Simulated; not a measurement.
# CuH6Os: one candidate of a structure search, part 2 of 3

The task: take a trial cell of CuH6Os to zero force and stress.

DFT PBE, scalar-relativistic, plane waves, PAW.

## Step 5: Final relaxation

The end of the coarse run is made exact in the group found at a tolerance of 0.06 Å and reduced to its primitive cell.

The input, input.yaml:

```yaml
crystal:
  lattice:
    - [0.0, 3.3446129234, 3.3446129234]
    - [3.3446129234, 0.0, 3.3446129234]
    - [3.3446129234, 3.3446129234, 0.0]
  atoms:
    - { symbol: Cu, position: [0.0, 0.0, 0.0], spin: 0.18 }
    - { symbol: H, position: [0.7569965276, 0.2430034724, 0.2430034724] }
    - { symbol: H, position: [0.2430034724, 0.7569965276, 0.7569965276] }
    - { symbol: H, position: [0.2430034724, 0.7569965276, 0.2430034724] }
    - { symbol: H, position: [0.7569965276, 0.2430034724, 0.7569965276] }
    - { symbol: H, position: [0.2430034724, 0.2430034724, 0.7569965276] }
    - { symbol: H, position: [0.7569965276, 0.7569965276, 0.2430034724] }
    - { symbol: Os, position: [0.5, 0.5, 0.5], spin: 0.84 }
basis:
  ecutwfc: 420
kpoints:
  mp_grid: { grid: [10, 10, 10] }
hamiltonian:
  xc: pbe
scf:
  occupations: { method: gaussian, width: 0.1 }
output:
  forces: true
  stress: true
  eigenvalues: true
  populations: true
  write_density: true
  write_potential: true
  elf: true
  volumetric_format: npy
magnetization:
  spin_polarized: true
relax:
  adjacent_minimum: "off"
  f_tol: 0.01
  max_steps: 80
  cell: { stress_tol: 0.05 }
```

Launch:

```bash
> dft run input.yaml --threads 1 --pin off --max-ram 2048MiB --backend cpu --events-out ev --progress --plain --runs-dir out
```

What it wrote:

```text
Warning: RAYON_NUM_THREADS=1 ignored (pool sized by the plan → 1); use --threads N
Engine: dft, aarch64-unknown-linux-gnu
Pseudopotentials: kind: paw
Pseudopotential: Cu, paw, valence charge 19, recommended cutoff 420 eV (normal), Cu.paw
Pseudopotential: H, paw, valence charge 1, recommended cutoff 420 eV (normal), H.paw
Pseudopotential: Os, paw, valence charge 16, recommended cutoff 420 eV (normal), Os.paw
Functional definition: PBE
  parameter kappa = 0.804
  parameter beta = 0.06672455060314922
  exchange = pbe_x(kappa = kappa, mu = beta*pi^2/3)
  correlation = pbe_c(beta = beta)
Crystal: 8 atoms, lattice volume = 74.829 Å³
Basis set: ecut = 420 eV, 1459 PW (Γ), exchange–correlation on 64×64×64 points (8 copies of the dense FFT grid, shifted against one another)
Bands: 30, of which v1, the nominal top of the filled ones, is band 21 counted from 1 (20 counted from 0)
Symmetry: 48 space group operations
Space group: Fm-3m (ITA 225), of the structure as read, at distance tolerance 4.2e-5 Å
Magnetic group: BNS 225.116 (UNI 1618), of the structure as read, at distance tolerance 4.2e-5 Å
k-points: 47 of 1000
Non-local potential: Cu, projectors of the file, l = 0: 3, l = 1: 2, l = 2: 3, l = 3: 1
Non-local potential: H, projectors of the file, l = 0: 2, l = 1: 1
Non-local potential: Os, projectors of the file, l = 0: 3, l = 1: 2, l = 2: 2, l = 3: 1
PAW form: soft (Blöchl's): semilocal exchange-correlation on the pseudo side does not see the compensation charge
PAW one-centre angular grid: Cu, 590 points (default); XC on 64 Gauss nodes
PAW one-centre angular grid: H, 110 points (default); XC on 64 Gauss nodes
PAW one-centre angular grid: Os, 590 points (default); XC on 64 Gauss nodes
Initial density: superposition of atomic densities (chi_scale 0.1, normalization cell)
Starting moments: Σ|m| = 1.02 μB on 2 of 8 sites
Initial wavefunctions: pseudopotential atomic-orbital guess
Functional: x = pbe(κ = 0.804, μ = 0.2195149727645171), c = pbe(β = 0.06672455060314922)
SCF iter   1: F=—  HF=-18104.018625 eV  |F-HF|=—  |Δ(HF+E_count)|=         —  Δρ=1.71e-1 (↑1.40e-1 ↓1.71e-1)  dr2=5.86e1  dr2_m=1.96e-1  M=0.754 μB ∫|m|=0.817 μB  β_m=0.30  ethr=3.10e-3  ⟨swp⟩=5.4  Hψ=11429  notcnv=0  defer=12
Mixer restart at iter 1: flushing history
preconditioner: auto → Kerker (q_TF=auto, 2.468 Å⁻¹)  [metal: Δε(μ)=0.002 eV  Ē_g=9.559 eV  σ=0.100 eV  W_gap=0.01  n_scr=14 (ndim 8)  ℏωp=21.5 eV  f_vac=0.032  D(μ)=8.65/eV (n_scr^D=112)]
spin=Collinear: Kerker preconditioning applied to the charge; magnetization (m = ρ↑ − ρ↓) channel mixes plain (no charge-response kernel on spin).
SCF iter   2: F=—  HF=-18102.648855 eV  |F-HF|=—  |Δ(HF+E_count)|=    1.37e0  Δρ=7.83e-2 (↑6.88e-2 ↓7.83e-2)  dr2=8.88e0  dr2_m=7.24e-2  M=1.102 μB ∫|m|=1.102 μB  β_m=0.26  ethr=3.10e-3  ⟨swp⟩=3.4  Hψ=7788  notcnv=0  defer=310
SCF iter   3: F=—  HF=-18100.018179 eV  |F-HF|=—  |Δ(HF+E_count)|=    2.63e0  Δρ=2.39e-2 (↑2.26e-2 ↓2.39e-2)  dr2=9.51e-1  dr2_m=4.44e-2  M=1.080 μB ∫|m|=1.081 μB  β_m=0.42  ethr=3.10e-3  ⟨swp⟩=3.3  Hψ=6453  notcnv=0  defer=304
SCF iter   4: F=—  HF=-18099.701032 eV  |F-HF|=—  |Δ(HF+E_count)|=   3.17e-1  Δρ=1.98e-2 (↑1.98e-2 ↓1.65e-2)  dr2=9.52e-1  dr2_m=2.45e-2  M=1.248 μB ∫|m|=1.252 μB  β_m=0.57  ethr=2.32e-3  ⟨swp⟩=2.0  Hψ=5166  notcnv=0  defer=300
SCF iter   5: F=—  HF=-18099.758128 eV  |F-HF|=—  |Δ(HF+E_count)|=   5.71e-2  Δρ=1.04e-2 (↑1.04e-2 ↓8.56e-3)  dr2=1.56e-1  dr2_m=1.06e-2  M=1.475 μB ∫|m|=1.496 μB  β_m=0.79  ethr=2.32e-3  ⟨swp⟩=2.2  Hψ=3953  notcnv=0  defer=300
SCF iter   6: F=—  HF=-18099.782463 eV  |F-HF|=—  |Δ(HF+E_count)|=         —  Δρ=8.38e-3 (↑4.85e-3 ↓8.38e-3)  dr2=7.99e-2  dr2_m=1.34e-2  M=1.625 μB ∫|m|=1.683 μB  β_m=0.79  ethr=3.80e-4  ⟨swp⟩=1.2  Hψ=3616  notcnv=0  defer=294
Mixer restart at iter 6: flushing history
SCF iter   7: F=—  HF=-18099.818259 eV  |F-HF|=—  |Δ(HF+E_count)|=   3.58e-2  Δρ=5.58e-3 (↑5.58e-3 ↓5.56e-3)  dr2=4.27e-2  dr2_m=3.74e-4  M=1.611 μB ∫|m|=1.679 μB  β_m=0.64  ethr=1.95e-4  ⟨swp⟩=2.0  Hψ=5342  notcnv=0  defer=298
SCF iter   8: F=—  HF=-18099.799278 eV  |F-HF|=—  |Δ(HF+E_count)|=   1.90e-2  Δρ=4.02e-3 (↑3.14e-3 ↓4.02e-3)  dr2=3.42e-2  dr2_m=1.46e-3  M=1.658 μB ∫|m|=1.728 μB  β_m=0.60  ethr=1.04e-4  ⟨swp⟩=2.0  Hψ=6090  notcnv=0  defer=298
SCF iter   9: F=—  HF=-18099.797343 eV  |F-HF|=—  |Δ(HF+E_count)|=   1.93e-3  Δρ=1.38e-3 (↑1.09e-3 ↓1.38e-3)  dr2=4.80e-3  dr2_m=1.68e-4  M=1.645 μB ∫|m|=1.718 μB  β_m=0.74  ethr=8.34e-5  ⟨swp⟩=1.2  Hψ=2839  notcnv=0  defer=298
SCF iter  10: F=—  HF=-18099.797447 eV  |F-HF|=—  |Δ(HF+E_count)|=   1.04e-4  Δρ=3.00e-4 (↑2.87e-4 ↓3.00e-4)  dr2=5.16e-4  dr2_m=7.47e-6  M=1.634 μB ∫|m|=1.709 μB  β_m=0.87  ethr=1.17e-5  ⟨swp⟩=2.0  Hψ=3133  notcnv=0  defer=298
SCF iter  11: F=—  HF=-18099.798021 eV  |F-HF|=—  |Δ(HF+E_count)|=   5.74e-4  Δρ=2.48e-4 (↑1.98e-4 ↓2.48e-4)  dr2=1.86e-4  dr2_m=6.50e-6  M=1.633 μB ∫|m|=1.709 μB  β_m=0.94  ethr=1.26e-6  ⟨swp⟩=2.0  Hψ=3901  notcnv=0  defer=298
SCF iter  12: F=—  HF=-18099.798194 eV  |F-HF|=—  |Δ(HF+E_count)|=   1.73e-4  Δρ=3.29e-5 (↑3.26e-5 ↓3.29e-5)  dr2=5.26e-6  dr2_m=2.36e-8  M=1.632 μB ∫|m|=1.708 μB  β_m=0.94  ethr=4.53e-7  ⟨swp⟩=2.0  Hψ=3982  notcnv=0  defer=298
SCF iter  13: F=—  HF=-18099.798227 eV  |F-HF|=—  |Δ(HF+E_count)|=   3.33e-5  Δρ=1.09e-5 (↑9.66e-6 ↓1.09e-5)  dr2=3.33e-7  dr2_m=4.24e-9  M=1.632 μB ∫|m|=1.708 μB  β_m=0.97  ethr=1.28e-8  ⟨swp⟩=2.0  Hψ=4034  notcnv=0  defer=298
SCF iter  14: F=—  HF=-18099.798228 eV  |F-HF|=—  |Δ(HF+E_count)|=   1.05e-6  Δρ=5.40e-6 (↑3.03e-6 ↓5.40e-6)  dr2=5.49e-8  dr2_m=3.00e-9  M=1.632 μB ∫|m|=1.708 μB  β_m=0.99  ethr=8.12e-10  ⟨swp⟩=2.0  Hψ=4047  notcnv=0  defer=298
SCF iter  15: F=—  HF=-18099.798228 eV  |F-HF|=—  |Δ(HF+E_count)|=   4.98e-8  Δρ=7.93e-7 (↑5.21e-7 ↓7.93e-7)  dr2=1.54e-9  dr2_m=4.01e-11  M=1.632 μB ∫|m|=1.708 μB  β_m=0.97  ethr=1.34e-10  ⟨swp⟩=2.0  Hψ=4005  notcnv=0  defer=298
SCF iter  16: F=-18099.798228 eV  HF=-18099.798228 eV  |F-HF|=4.35e-9  |Δ(HF+E_count)|=   4.72e-9  Δρ=1.47e-6 (↑8.46e-7 ↓1.47e-6)  dr2=5.05e-9  dr2_m=2.01e-10  M=1.632 μB ∫|m|=1.708 μB  ethr=3.76e-12  ⟨swp⟩=10.0  Hψ=16469  notcnv=0
SCF 1 converged in 16 iterations: F = -18099.798228 eV  dr2 = 5.05e-9
relax step   1: F+E_penalty+E_count = -18099.79822830 eV  Δ(F+E_penalty+E_count) = +0.000e0 eV  max|allowed force component| = 5.089e-3 eV/Å  Δτ_max = 0.0000 Å  P = +1.306 GPa  Ω = 74.829 Å³  (16 SCF iters, dr2 threshold 1.00e-7 eV, accepted)
[... 20 lines left out ...]
relax step   2: F+E_penalty+E_count = -18099.80151120 eV  Δ(F+E_penalty+E_count) = -3.283e-3 eV  max|allowed force component| = 6.631e-2 eV/Å  Δτ_max = 0.0017 Å  P = +0.179 GPa  Ω = 75.863 Å³  energy of the carried Pulay correction = -1.158e-3 eV  (11 SCF iters, dr2 threshold 8.00e-7 eV, accepted)
[... 14 lines left out ...]
relax step   3: F+E_penalty+E_count = -18099.80227414 eV  Δ(F+E_penalty+E_count) = -7.629e-4 eV  max|allowed force component| = 1.974e-3 eV/Å  Δτ_max = 0.0046 Å  P = +0.011 GPa  Ω = 76.220 Å³  energy of the carried Pulay correction = -1.553e-3 eV  (9 SCF iters, dr2 threshold 2.75e-7 eV, accepted)
[... 15 lines left out ...]
relax step   4: F+E_penalty+E_count = -18099.80392685 eV  Δ(F+E_penalty+E_count) = -1.653e-3 eV  max|allowed force component| = 2.062e-3 eV/Å  Δτ_max = 0.0000 Å  P = +0.023 GPa  Ω = 76.220 Å³  stress off target by 2.31e-2 GPa  SCF on the basis re-selected at this cell (its energy is not comparable with the rows above)  (10 SCF iters)
basis re-selected at this cell: Δ(F+E_penalty+E_count) = -1.653e-3 eV, ΔP = +0.012 GPa vs the last step (what re-selecting the basis moved, of the pressure what is left beyond the Pulay correction that the steps carried, after the strain that the cell walked since its last selection, with what the two solves' SCF thresholds leave and, on support functions, any second-order correction that the steps lacked; it is no measure of the basis error at this ecutwfc). This SCF's stress stands 2.31e-2 GPa from its target on what of the cell is left free (relax.cell.stress_tol is 5.00e-2 GPa) and its largest allowed force component is 2.06e-3 eV/Å (relax.f_tol is 1.00e-2 eV/Å): within both
SCF converged after 10 iterations
Magnetization: 1.6738 μB (21.3369 up, 19.6631 down)
Absolute magnetization: 1.7528 μB (∫|ρ↑−ρ↓|, with the PAW one-centre terms)
Spin contamination: 0.0407 ħ² per cell (⟨S²⟩ above its minimum at these occupations)
Per-site moments (μB) at R_I (Å): [(0.014025982886994833, 0.6758741581517979), (0.005633027348210667, 0.6758741581517979), (0.005633027348210634, 0.6758741581517979), (0.0056330273482106345, 0.6758741581517979), (0.005633027348210631, 0.6758741581517979), (0.0056330273482106405, 0.6758741581517979), (0.005633027348210634, 0.6758741581517979), (0.66081321064748, 0.712278566681405)]
Free energy (F): -18099.803927 eV
Harris-Foulkes:  -18099.803927 eV  (|F-HF|=3.64e-12)
Internal energy: -18099.764995 eV  (E = F + TS)
E sigma→0 (E₀):  -18099.784461 eV
Entropy (-TS):   -0.038932 eV (-4.866 meV/atom)
Fermi energy:    4.957774 eV
--- Per-component energies (eV) ---
  E_band       = -967.335613
  E_kinetic    = 938.669042
  E_local      = -7875.166305  (includes V_loc(G=0)·N_el)
  E_nonlocal   = 392.556257
  E_hartree    = 3348.801863
  E_xc         = -406.473267
  E_vxc        = -464.156733  (∫ρ·V_xc dr)
  E_paw        = -10673.323869  (= ΣΔE_a)
  E_vpaw       = -656.834763  (= ΣTr[D̂ρ^β])
  E_aug_tail   = -0.006939  (compensation charges beyond the density's cutoff)
  E_ewald      = -3824.821778
  E_smearing   = -0.038932  (= −TS)
  E_closure    = 0.000000  (closes the sum)
  Σ components = -18099.803927   (vs F -18099.803927, Δ=0.00e0)
--- Forces (eV/Å), atoms counted from 1 ---
  atom   1  Cu    -0.00000000    -0.00000000    -0.00000000
  atom   2  H      0.00206183    -0.00000000     0.00000000
  atom   3  H     -0.00206183     0.00000000    -0.00000000
  atom   4  H      0.00000000     0.00206183     0.00000000
  atom   5  H      0.00000000    -0.00206183    -0.00000000
  atom   6  H      0.00000000    -0.00000000     0.00206183
  atom   7  H     -0.00000000     0.00000000    -0.00206183
  atom   8  Os     0.00000000    -0.00000000    -0.00000000
  max |Σ_I F_I| component: 2.17e-18 eV/Å
--- Stress (GPa, compression-positive) ---
        0.023123       0.000000       0.000000
        0.000000       0.023123       0.000000
        0.000000       0.000000       0.023123
  P = ⅓ Tr σ = 0.0231 GPa (0.231 kbar)
--- Band table (eV; the first three rows and the last of 94) ---
  k-point 0 ↑: bands = ["-108.0852", "-80.6525", "-65.4402", "-65.4402", "-65.4402", "-40.2100", "-40.2100", "-40.2100", "-3.4786", "-0.7291", "-0.7291", "1.8982", "1.8982", "1.8982", "2.8289", "2.8289", "2.8643", "2.8643", "2.8643", "3.6951", "3.6951", "3.6951", "8.4960", "13.2182", "13.2182", "13.3191", "13.3191", "13.3191", "14.6961", "14.8729"]
[... 3 lines left out ...]
--- Relaxed structure (3 steps of the walk, 3 accepted, 1 SCFs on fresh bases) ---
  F+E_penalty+E_count = -18099.80392685 eV   max|allowed force component| = 2.062e-3 eV/Å   (the final SCF, on the basis selected at the relaxed cell)
  cell:  # Å, volume = 76.2202 Å³
    - [4.71321913042842e-34, 3.3652187268683704, 3.3652187268683704]
    - [3.3652187268683704, 5.525294048171155e-34, 3.3652187268683704]
    - [3.3652187268683704, 3.3652187268683704, 3.487145235012919e-34]
  atoms:
    - { symbol: Cu, position: [-2.0395866598424154e-34, 3.407183964127736e-34, -2.4312279118311448e-20] }
    - { symbol: H, position: [0.7565562686076169, 0.24344373139238307, 0.24344373139238307] }
    - { symbol: H, position: [0.24344373139238307, 0.7565562686076169, 0.7565562686076168] }
    - { symbol: H, position: [0.24344373139238307, 0.7565562686076169, 0.24344373139238307] }
    - { symbol: H, position: [0.7565562686076169, 0.24344373139238307, 0.7565562686076168] }
    - { symbol: H, position: [0.2434437313923831, 0.2434437313923831, 0.7565562686076169] }
    - { symbol: H, position: [0.7565562686076169, 0.7565562686076169, 0.24344373139238307] }
    - { symbol: Os, position: [0.5, 0.5, 0.5] }
--- Löwdin populations: 8 sites ---
  site symbol       q [e]    m [muB]
     0     Cu     18.0820     0.0100
     1      H      1.2391    -0.0014
     2      H      1.2391    -0.0014
     3      H      1.2391    -0.0014
     4      H      1.2391    -0.0014
     5      H      1.2391    -0.0014
     6      H      1.2391    -0.0014
     7     Os     15.3378     1.6770
  spilling = 0.003546 (of n_electrons = 41.000000)
```

Run time: 84 s. Hardware: 1 thread of Arm Neoverse V1, shared host; peak memory 0.48 GiB.

Relaxation path:

```
step  energy from step 1 (eV/cell)  largest force component (eV/Å)  pressure (GPa)  volume (Å³)
   1                        0.0000                          0.0051            1.31        74.83
   2                       -0.0033                          0.0663            0.18        75.86
   3                       -0.0040                          0.0020            0.01        76.22
   4                       -0.0057                          0.0021            0.02        76.22
```

Step 1 is the start. Step 4 repeats the geometry before it on a plane-wave basis chosen anew for that cell, so its energy need not be comparable with the rows above.

Lengths and angles in the start's conventional setting:

|  | before | after | change |
| --- | --- | --- | --- |
| a (Å) | 6.689 | 6.730 | +0.6 % |
| b (Å) | 6.689 | 6.730 | +0.6 % |
| c (Å) | 6.689 | 6.730 | +0.6 % |
| volume (Å³/atom) | 9.35 | 9.53 | +1.9 % |
| shortest distance (Å) | 1.626 | 1.638 | +0.8 % |
| space group (0.01 Å) | Fm-3m | Fm-3m | same |

The run keeps the 48 symmetry operations of the start, so it could not have lowered the symmetry.

Per atom:

| atom | moment in the atom's sphere (μB) | Löwdin electrons |
| --- | --- | --- |
| Cu1 | 0.01 | 18.08 |
| H2 | 0.01 | 1.24 |
| H3 | 0.01 | 1.24 |
| H4 | 0.01 | 1.24 |
| H5 | 0.01 | 1.24 |
| H6 | 0.01 | 1.24 |
| H7 | 0.01 | 1.24 |
| Os8 | 0.66 | 15.34 |

Axes a, b and c in the maps are those of this run's conventional cell (a, b, c = 6.730, 6.730, 6.730 Å).

Density in a lattice plane of the grid's cell (edges 6.73 and 6.73 Å, at 0.000 of the third edge), which holds Cu and H and Os.

Values in e/Å³, 12 rows by 12 columns:
```
 6.16  1.20  0.28  0.38  0.40  2.02  4.76  2.02  0.40  0.38  0.28  1.18
 0.65  0.28  0.09  0.07  0.13  0.40  0.81  0.40  0.13  0.07  0.09  0.28
 1.71  0.38  0.07  0.03  0.07  0.38  1.71  0.38  0.07  0.03  0.07  0.38
 0.81  0.40  0.13  0.07  0.09  0.28  0.65  0.28  0.09  0.07  0.13  0.40
 4.76  2.02  0.40  0.38  0.28  1.20  6.16  1.18  0.28  0.38  0.40  2.02
 7.76  4.76  0.81  1.71  0.65  6.16 69.81  6.16  0.65  1.71  0.81  4.76
 4.76  2.02  0.40  0.38  0.28  1.18  6.16  1.20  0.28  0.38  0.40  2.02
 0.81  0.40  0.13  0.07  0.09  0.28  0.65  0.28  0.09  0.07  0.13  0.40
 1.71  0.38  0.07  0.03  0.07  0.38  1.71  0.38  0.07  0.03  0.07  0.38
 0.65  0.28  0.09  0.07  0.13  0.40  0.81  0.40  0.13  0.07  0.09  0.28
 6.16  1.18  0.28  0.38  0.40  2.02  4.76  2.02  0.40  0.38  0.28  1.20
69.81  6.16  0.65  1.71  0.81  4.76  7.76  4.76  0.81  1.71  0.65  6.16
```
Columns run along the first of these edges and rows up along the second, over one cell in 12 and 12 even steps from the bottom left corner. Atoms in the plane (fractional): Cu at (0.00, 0.00), Cu at (0.50, 0.50), H at (0.24, 0.00), H at (0.74, 0.50), H at (0.26, 0.50), H at (0.76, 0.00), H at (0.00, 0.24), H at (0.50, 0.74), H at (0.00, 0.76), H at (0.50, 0.26), Os at (0.00, 0.50), Os at (0.50, 0.00).

ELF in the same plane.

Ten even steps from ' ' (0.03) to '@' (1.00):
```
**==::..++@@@@%%==--****++****--==%%@@@@++..::==
........--**##++--::==++++++==::--++##**--......
--::::....::::::::::::::--::::::::::::::....::::
@@@@##==..      ..--**%%%%%%**--..      ..==##@@
@@@@@@++..      ..++@@@@@@@@%%++..      ..++%%@@
%%%%**--..      ..==##@@@@@@##==..      ..--**%%
--::::::::::::::....::::--::::....::::::::::::::
++++==::--++##**--..............--**##++--::==++
++****--==%%@@@@++..::==**==::..++@@@@%%==--****
::==**--==@@@@@@**..::##@@##::..**@@@@@@==--**==
++****--==%%@@@@++..::==**==::..++@@@@%%==--****
++++==::--++##**--..............--**##++--::==++
--::::::::::::::....::::--::::....::::::::::::::
%%%%**--..      ..==##@@@@@@##==..      ..--**%%
@@@@%%++..      ..++%%@@@@@@@@++..      ..++@@@@
@@@@##==..      ..--**%%%%%%**--..      ..==##@@
--::::....::::::::::::::--::::::::::::::....::::
........--**##++--::==++++++==::--++##**--......
**==::..++@@@@%%==--****++****--==%%@@@@++..::==
@@##::..**@@@@@@==--**==::==**--==@@@@@@**..::##
```
Columns run along the first of these edges and rows up along the second, over one cell in 24 and 20 even steps from the bottom left corner. Atoms in the plane (fractional): Cu at (0.00, 0.00), Cu at (0.50, 0.50), H at (0.24, 0.00), H at (0.74, 0.50), H at (0.26, 0.50), H at (0.76, 0.00), H at (0.00, 0.24), H at (0.50, 0.74), H at (0.00, 0.76), H at (0.50, 0.26), Os at (0.00, 0.50), Os at (0.50, 0.00).

Both are smooth fields of the valence electrons: close to the nuclei they are not physical.

Spin density (up less down) in a lattice plane of the grid's cell (edges 6.73 and 6.73 Å, at 0.000 of the third edge), which holds Cu and H and Os.

Values in e/Å³, 12 rows by 12 columns:
```
 0.01  0.00  0.00  0.00  0.04  0.29  0.07  0.29  0.04  0.00  0.00  0.00
 0.00  0.00  0.00  0.00  0.02  0.04  0.01  0.04  0.02  0.00  0.00  0.00
-0.01  0.00  0.00  0.00  0.00  0.00 -0.01  0.00  0.00  0.00  0.00  0.00
 0.01  0.04  0.02  0.00  0.00  0.00  0.00  0.00  0.00  0.00  0.02  0.04
 0.07  0.29  0.04  0.00  0.00  0.00  0.01  0.00  0.00  0.00  0.04  0.29
 0.32  0.07  0.01 -0.01  0.00  0.01  0.07  0.01  0.00 -0.01  0.01  0.07
 0.07  0.29  0.04  0.00  0.00  0.00  0.01  0.00  0.00  0.00  0.04  0.29
 0.01  0.04  0.02  0.00  0.00  0.00  0.00  0.00  0.00  0.00  0.02  0.04
-0.01  0.00  0.00  0.00  0.00  0.00 -0.01  0.00  0.00  0.00  0.00  0.00
 0.00  0.00  0.00  0.00  0.02  0.04  0.01  0.04  0.02  0.00  0.00  0.00
 0.01  0.00  0.00  0.00  0.04  0.29  0.07  0.29  0.04  0.00  0.00  0.00
 0.07  0.01  0.00 -0.01  0.01  0.07  0.32  0.07  0.01 -0.01  0.00  0.01
```
Columns run along the first of these edges and rows up along the second, over one cell in 12 and 12 even steps from the bottom left corner. Atoms in the plane (fractional): Cu at (0.00, 0.00), Cu at (0.50, 0.50), H at (0.24, 0.00), H at (0.74, 0.50), H at (0.26, 0.50), H at (0.76, 0.00), H at (0.00, 0.24), H at (0.50, 0.74), H at (0.00, 0.76), H at (0.50, 0.26), Os at (0.00, 0.50), Os at (0.50, 0.00).

The highest ELF values outside the cores: 1.00 at H.

## Step 6: The same system, input altered

The input, input.yaml:

```yaml
crystal:
  lattice:
    - [0.0, 3.3652187269, 3.3652187269]
    - [3.3652187269, 0.0, 3.3652187269]
    - [3.3652187269, 3.3652187269, 0.0]
  atoms:
    - { symbol: Cu, position: [0.0, 0.0, 0.0], spin: 0.18 }
    - { symbol: H, position: [0.7565562686, 0.2434437314, 0.2434437314] }
    - { symbol: H, position: [0.2434437314, 0.7565562686, 0.7565562686] }
    - { symbol: H, position: [0.2434437314, 0.7565562686, 0.2434437314] }
    - { symbol: H, position: [0.7565562686, 0.2434437314, 0.7565562686] }
    - { symbol: H, position: [0.2434437314, 0.2434437314, 0.7565562686] }
    - { symbol: H, position: [0.7565562686, 0.7565562686, 0.2434437314] }
    - { symbol: Os, position: [0.5, 0.5, 0.5], spin: 0.84 }
basis:
  ecutwfc: 420
kpoints:
  mp_grid: { grid: [10, 10, 10] }
hamiltonian:
  xc: pbe
scf:
  occupations: { method: fixed }
  max_iter: 50
output:
  forces: true
  eigenvalues: true
  stress: true
magnetization:
  spin_polarized: true
```

Launch:

```bash
> dft run input.yaml --threads 1 --pin off --max-ram 2048MiB --backend cpu --events-out ev --progress --plain --runs-dir out
```

What it wrote:

```text
Error: inconsistent input (scf.occupations.method, magnetization): a σ = 0 step fill (method: fixed, or a smearing width below the step floor) cannot realise an odd electron count (41) without a locked total moment — the per-k integer fill puts the same N_el/2 bands in each spin channel; set magnetization.spin_polarized: true with magnetization.spin_locking.lock_magnetization: hard and an odd magnetization.initial_magnetization (the unpaired electron then fills one channel), or use a smearing method with a finite width, such as fermi_dirac
```

Wall time 0.09 s (1 thread of Arm Neoverse V1, shared host); peak memory 0.073 GiB.

## Step 7: Why it ended so

Nothing was computed: the input was turned down at the start. The line that matters: «inconsistent input (scf.occupations.method, magnetization): a σ = 0 step fill (method: fixed, or a smearing width below the step floor) cannot realise an odd electron count (41) without a locked total moment ...»

The suspect setting: scf.occupations.method is fixed. Fixed occupations fill the same number of bands at every k-point, which holds only for a system with a gap.

The cure: set scf.occupations.method to gaussian.

[end of part 2 of 3]
